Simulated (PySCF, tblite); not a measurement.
# C7H6BFO2: geometry, infrared bands and NMR shifts

Aim: predict the infrared bands and NMR shifts of C7H6BFO2 (`Cc1cccc2c1OB(F)O2`).

The runs use tblite 0.8.0 and PySCF 2.14.0, with density-fitted response routines of our own; the level of theory stands in each step. All values are computed, except where a source is named. Atoms count from 0, in the outputs and in this text.

### 1 The molecule as given

17 atoms, charge 0, multiplicity 1; geometry from: force field or distance geometry start.

Bonds of the start (Å): C0–C1 1.49, C1–C2 1.36, C2–C3 1.39, C3–C4 1.38, C4–C5 1.39, C5–C6 1.37, C6–O7 1.39, O7–B8 1.49, B8–F9 1.44, B8–O10 1.50, C6–C1 1.39, O10–C5 1.39, C0–H11 1.12, C0–H12 1.11, C0–H13 1.10, C2–H14 1.11, C3–H15 1.08, C4–H16 1.09.

### 2 Relaxing the molecule with GFN2-xTB

What the job is given:

```
{"job": {"kind": "relax", "xc": "GFN2-xTB", "basis": "xTB"}, "charge": 0, "multiplicity": 1}
C     -1.460400    -1.823300     0.207700
C     -0.800800    -0.488400     0.113000
C     -1.520900     0.642000     0.322400
C     -0.958300     1.907100     0.242400
C      0.387500     2.030900    -0.013400
C      1.118600     0.862100    -0.221200
C      0.562300    -0.384500    -0.156200
O      1.525800    -1.362200    -0.384200
B      2.829600    -0.685400    -0.628800
F      4.136300    -1.284100    -0.501300
O      2.477400     0.766300    -0.503200
H     -2.238800    -1.842100     1.013500
H     -1.978300    -2.019600    -0.752700
H     -0.752700    -2.646300     0.362800
H     -2.602600     0.569200     0.537700
H     -1.590100     2.761300     0.427000
H      0.858300     3.009100    -0.075400
```

Launch:

```bash
$ OMP_NUM_THREADS=1 python probes_run.py task.json out
```

One launch serves the whole session: the jobs run in the order shown.

Output:

```text
step      E/eV     max force
  0    -877.62597    3.866
  1    -878.10531    3.154
  2    -878.47211    1.512
  3    -878.55748    0.904
  4    -878.64530    0.432
  5    -878.66483    0.404
  6    -878.68765    0.303
  7    -878.69548    0.209
  8    -878.70049    0.181
  9    -878.70368    0.138
 10    -878.70724    0.138
 11    -878.71007    0.124
 12    -878.71218    0.152
 13    -878.71388    0.099
 14    -878.71555    0.095
 15    -878.71702    0.101
 16    -878.71819    0.104
 17    -878.71928    0.099
 18    -878.72060    0.113
 19    -878.72196    0.102
 20    -878.72286    0.069
 21    -878.72335    0.055
 22    -878.72378    0.058
 23    -878.72435    0.072
 24    -878.72493    0.060
 25    -878.72528    0.039
 26    -878.72544    0.029
 27    -878.72553    0.024
 28    -878.72562    0.020
 29    -878.72568    0.016
 30    -878.72571    0.016
 31    -878.72574    0.012
 32    -878.72576    0.011
 33    -878.72577    0.008
```

Along the way: (not every step is listed)

```csv
step,energy from step 0 (eV),largest force (eV/Å)
0,0.0000,3.8660
1,-0.4793,3.1545
2,-0.8461,1.5123
3,-0.9315,0.9038
4,-1.0193,0.4319
5,-1.0389,0.4038
6,-1.0617,0.3027
7,-1.0695,0.2087
8,-1.0745,0.1805
10,-1.0813,0.1384
12,-1.0862,0.1523
14,-1.0896,0.0946
16,-1.0922,0.1037
18,-1.0946,0.1126
20,-1.0969,0.0687
22,-1.0978,0.0584
24,-1.0990,0.0601
26,-1.0995,0.0294
28,-1.0996,0.0196
29,-1.0997,0.0164
30,-1.0997,0.0158
31,-1.0998,0.0122
32,-1.0998,0.0114
33,-1.0998,0.0083
```

Close pairs (by a distance rule), those that changed most:

```csv
bond,before (Å),after (Å),change (Å)
B8–O10,1.499,1.371,-0.128
B8–F9,1.443,1.316,-0.127
O7–B8,1.489,1.370,-0.120
C1–C2,1.357,1.393,+0.037
C0–H11,1.121,1.088,-0.033
C5–C6,1.367,1.399,+0.032
C2–H14,1.105,1.080,-0.026
C5–O10,1.391,1.370,-0.021
```

The final coordinates are the input of the step that follows.

### 3 Vibrational analysis with GFN2-xTB

What the job is given:

```
{"job": {"kind": "ir", "xc": "GFN2-xTB", "basis": "xTB"}, "charge": 0, "multiplicity": 1}
C     -1.441468    -1.875995     0.189664
C     -0.800415    -0.526077     0.135001
C     -1.517561     0.656833     0.300614
C     -0.919191     1.905409     0.224989
C      0.438951     2.051059    -0.020468
C      1.161303     0.887401    -0.179812
C      0.554097    -0.370299    -0.104943
O      1.511084    -1.335847    -0.299146
B      2.674750    -0.637897    -0.485913
F      3.838034    -1.214016    -0.704195
O      2.499328     0.720510    -0.421448
H     -2.178291    -1.920292     0.988384
H     -1.949670    -2.083383    -0.752014
H     -0.686598    -2.641298     0.347308
H     -2.577645     0.590843     0.494674
H     -1.524503     2.788304     0.360799
H      0.910797     3.016776    -0.083405
```

Output:

```text
mode    cm-1     km/mol
  1      45.2      0.32
  2     126.1      0.98
  3     163.0      0.47
  4     197.6      1.58
  5     246.6      0.18
  6     317.5      3.94
  7     319.7      5.32
  8     444.2      2.60
  9     487.9      1.46
 10     501.8      7.77
 11     539.0      1.24
 12     550.6      0.32
 13     596.7      0.10
 14     612.6    109.28
 15     696.5      0.03
 16     738.7     10.11
 17     801.5     42.02
 18     841.0     18.83
 19     882.8      0.70
 20     892.0      0.72
 21     917.7      0.37
 22     977.3      3.15
 23    1031.0     18.96
 24    1033.8     12.09
 25    1096.2     15.13
 26    1108.9    182.40
 27    1184.2     63.22
 28    1208.1     95.79
 29    1239.7     27.05
 30    1285.5     43.81
 31    1348.1    149.47
 32    1385.3    591.93
 33    1396.7     11.65
 34    1418.2    108.24
 35    1467.6      9.21
 36    1474.6     17.29
 37    1491.2     10.02
 38    1599.0     12.08
 39    1612.4     22.60
 40    3005.0     17.66
 41    3036.6     18.50
 42    3057.5      8.07
 43    3089.6      8.56
 44    3100.9     25.92
 45    3123.8     10.52
```

The strongest bands and the atoms that carry them (share of the mass-weighted mode):

```csv
cm⁻¹,km/mol,atoms
613,109.3,"B8 61 %, O10 15 %, O7 14 %"
1109,182.4,"B8 30 %, O7 13 %, H16 11 %"
1184,63.2,"H15 25 %, H14 22 %, H16 19 %"
1208,95.8,"C6 24 %, B8 13 %, C1 13 %, O7 12 %"
1286,43.8,"C1 25 %, H14 16 %, C5 15 %, C3 11 %"
1348,149.5,"C2 21 %, C3 20 %, C5 19 %, C6 12 %"
1385,591.9,"B8 70 %, F9 14 %"
1418,108.2,"C5 23 %, C6 21 %, C1 17 %, C4 13 %"
```

### 4 Nuclear shieldings: PBE0/pcSseg-1

Settings changed since step 3:

```diff
@@ -1,2 +1,2 @@
-{"job": {"kind": "ir", "xc": "GFN2-xTB", "basis": "xTB"}, "charge": 0, "multiplicity": 1}
+{"job": {"kind": "nmr", "xc": "PBE0", "basis": "pcSseg-1"}, "charge": 0, "multiplicity": 1}
 C     -1.441468    -1.875995     0.189664
```

With the program's defaults for keys left out, this is: GIAO PBE0/pcSseg-1 NMR shielding, non-relativistic, gas phase.

Output:

```text
coarse grid: 15672 points
cycle   1  E = -544.7862224592  dE =  2.303e+00  |g| = 8.263e-01  |ddm| = 4.288e+00
cycle   2  E = -544.6890599568  dE =  9.716e-02  |g| = 1.128e+00  |ddm| = 1.374e+00
cycle   3  E = -544.9080059113  dE = -2.189e-01  |g| = 1.030e-01  |ddm| = 8.422e-01
cycle   4  E = -544.9101693928  dE = -2.163e-03  |g| = 4.573e-02  |ddm| = 1.464e-01
cycle   5  E = -544.9106499798  dE = -4.806e-04  |g| = 1.439e-02  |ddm| = 5.617e-02
cycle   6  E = -544.9106960092  dE = -4.603e-05  |g| = 4.222e-03  |ddm| = 1.689e-02
cycle   7  E = -544.9107004467  dE = -4.437e-06  |g| = 1.131e-03  |ddm| = 5.025e-03
final grid: 155920 points
cycle   8  E = -544.9985555395  dE = -5.378e-05  |g| = 1.281e-02  |ddm| = 4.676e-02
cycle   9  E = -544.9985158691  dE =  3.967e-05  |g| = 1.953e-02  |ddm| = 2.392e-02
cycle  10  E = -544.9985862340  dE = -7.036e-05  |g| = 1.459e-03  |ddm| = 1.502e-02
cycle  11  E = -544.9985867131  dE = -4.791e-07  |g| = 3.471e-04  |ddm| = 1.636e-03
cycle  12  E = -544.9985867345  dE = -2.137e-08  |g| = 1.700e-04  |ddm| = 4.603e-04
cycle  13  E = -544.9985867416  dE = -7.179e-09  |g| = 3.513e-05  |ddm| = 1.831e-04
cycle  14  E = -544.9985867419  dE = -3.065e-10  |g| = 9.715e-06  |ddm| = 4.715e-05
converged SCF energy = -544.9985867419

GIAO shielding tensors (ppm)
atom      isotropic    diamagn.    paramagn.     s11        s22        s33       span
  0 C      171.081     244.036     -72.955    159.354    165.719    188.170     28.816
  1 C       57.851     261.088    -203.238    -14.994     17.868    170.679    185.673
  2 C       57.710     251.477    -193.767    -43.378     51.097    165.412    208.790
  3 C       59.196     255.241    -196.045    -47.306     46.797    178.097    225.403
  4 C       71.956     254.747    -182.791     -6.709     49.442    173.134    179.842
  5 C       31.782     260.620    -228.838    -45.711     32.351    108.705    154.417
  6 C       33.570     254.995    -221.425    -41.939     37.321    105.329    147.268
  7 O      157.910     395.016    -237.105     36.047    148.717    288.967    252.920
  8 B       79.549     200.878    -121.329     72.976     80.164     85.508     12.531
  9 F      327.042     464.434    -137.392    210.390    365.555    405.181    194.791
 10 O      153.148     394.108    -240.959     38.550    143.684    277.212    238.662
 11 H       29.373      28.106       1.267     24.147     28.024     35.949     11.803
 12 H       29.199      27.620       1.579     25.343     26.215     36.040     10.697
 13 H       28.817      29.107      -0.290     22.465     29.887     34.098     11.633
 14 H       24.410      32.309      -7.898     20.263     24.581     28.387      8.124
 15 H       24.333      30.313      -5.980     20.452     25.747     26.799      6.347
 16 H       24.415      30.232      -5.817     20.291     25.605     27.348      7.056
```

Wall time 86 s (1 thread of Arm Neoverse V1, shared host); peak memory 1 GiB.

The references, computed at this level on geometries of the same kind, shield at (ppm): 1H TMS 31.72, 13C TMS 186.9, 19F CFCl3 170.9, 17O H2O 336.1, 11B BF3·OEt2 100.1. Their shielding less the atom's gives the shift. The references are single molecules in the gas phase, so shifts against H2O, NH3, PH3, H3PO4 or CFCl3 are not on the usual liquid scales and can be off by tens of ppm. Atoms listed in one row are averaged.

```csv
atoms,environment,σ (ppm),δ (ppm),δ scaled to CDCl3
C5,aromatic carbon bearing oxygen,31.8,155.1,149.5
C6,aromatic carbon bearing oxygen,33.6,153.4,147.8
C2,aromatic CH,57.7,129.2,124.2
C1,substituted aromatic carbon,57.9,129.1,124.1
C3,aromatic CH,59.2,127.7,122.7
C4,aromatic CH,72.0,115.0,110.3
C0,methyl carbon on an aromatic ring,171.1,15.8,13.5
H15,hydrogen on an aromatic CH,24.33,7.38,7.07
H14,hydrogen on an aromatic CH,24.41,7.31,6.99
H16,hydrogen on an aromatic CH,24.41,7.30,6.99
"H11, H12, H13",hydrogen on a methyl carbon on an aromatic ring,29.13,2.59,2.54
O10,"oxygen bonded to C, B, in a 5-membered ring",153.1,182.9,–
O7,"oxygen bonded to C, B, in a 5-membered ring",157.9,178.2,–
B8,"boron bonded to F, 2 O, in a 5-membered ring",79.5,20.5,–
F9,fluorine bonded to B,327.0,-156.1,–
```

The scaled column applies a straight-line fit of computed shieldings to shifts measured in CDCl3, and one for carbons that bear F (root-mean-square error 0.16 ppm for H, 1.9 ppm for C).

Charges from the same density, by scheme (e):

```csv
atoms,Mulliken,IAO,Hirshfeld,ESP fit
C0,-0.10,-0.43,-0.11,-0.46
C1,-0.37,0.00,0.00,0.27
C2,-0.05,-0.17,-0.06,-0.40
C3,-0.06,-0.15,-0.05,-0.13
C4,-0.05,-0.19,-0.06,-0.37
C5,0.20,0.16,0.06,0.34
C6,0.28,0.15,0.05,0.05
O7,-0.46,-0.38,-0.16,-0.42
B8,0.68,0.75,0.33,0.86
F9,-0.28,-0.31,-0.13,-0.30
O10,-0.45,-0.38,-0.16,-0.46
```

Mayer bond orders: C0–C1 1.09, C1–C2 1.42, C2–C3 1.47, C3–C4 1.41, C4–C5 1.44, C5–C6 1.33, C6–O7 0.91, O7–B8 1.16, B8–F9 1.14, B8–O10 1.16, C6–C1 1.34, O10–C5 0.88.

Ring of atoms C1, C2, C3, C4, C5, C6: NICS(0) -10.9, NICS(1) -11.5, NICS(1)zz -27.5 ppm (means of both faces).

Ring of atoms C5, C6, O7, B8, O10: NICS(0) -5.4, NICS(1) -4.3, NICS(1)zz -8.1 ppm (means of both faces).

### 5 Outcome

```
                                                              quantity                                               value
                             strongest single infrared mode (GFN2-xTB)                               1385 cm⁻¹, 592 km/mol
                                          zero-point energy (GFN2-xTB)                                       75.3 kcal/mol
                                13C shifts against TMS (PBE0/pcSseg-1)  155.1, 153.4, 129.2, 129.1, 127.7, 115.0, 15.8 ppm
1H shifts against TMS (PBE0/pcSseg-1, means over atoms taken as alike)                          7.38, 7.31, 7.30, 2.59 ppm
                                17O shifts against H2O (PBE0/pcSseg-1)                                    182.9, 178.2 ppm
                           11B shifts against BF3·OEt2 (PBE0/pcSseg-1)                                            20.5 ppm
                              19F shifts against CFCl3 (PBE0/pcSseg-1)                                          -156.1 ppm
```

What this shows: Over 33 steps the energy fell by 1.100 eV; of the close pairs, B8–O10 changed most, 1.499 to 1.371 Å. No mode is imaginary among the 45: a minimum at this level. The strongest single mode, at 1385 cm⁻¹, moves mainly B8. GFN2-xTB is a fitted tight-binding method: band positions and strengths are rough. Its intensities can rank the bands wrongly. At PBE0/pcSseg-1: Shielding is most anisotropic at O7 (span 253 ppm, paramagnetic term -237 ppm). NICS(1)zz of -27 ppm above the planar ring from C1 marks a diatropic (aromatic) ring current.
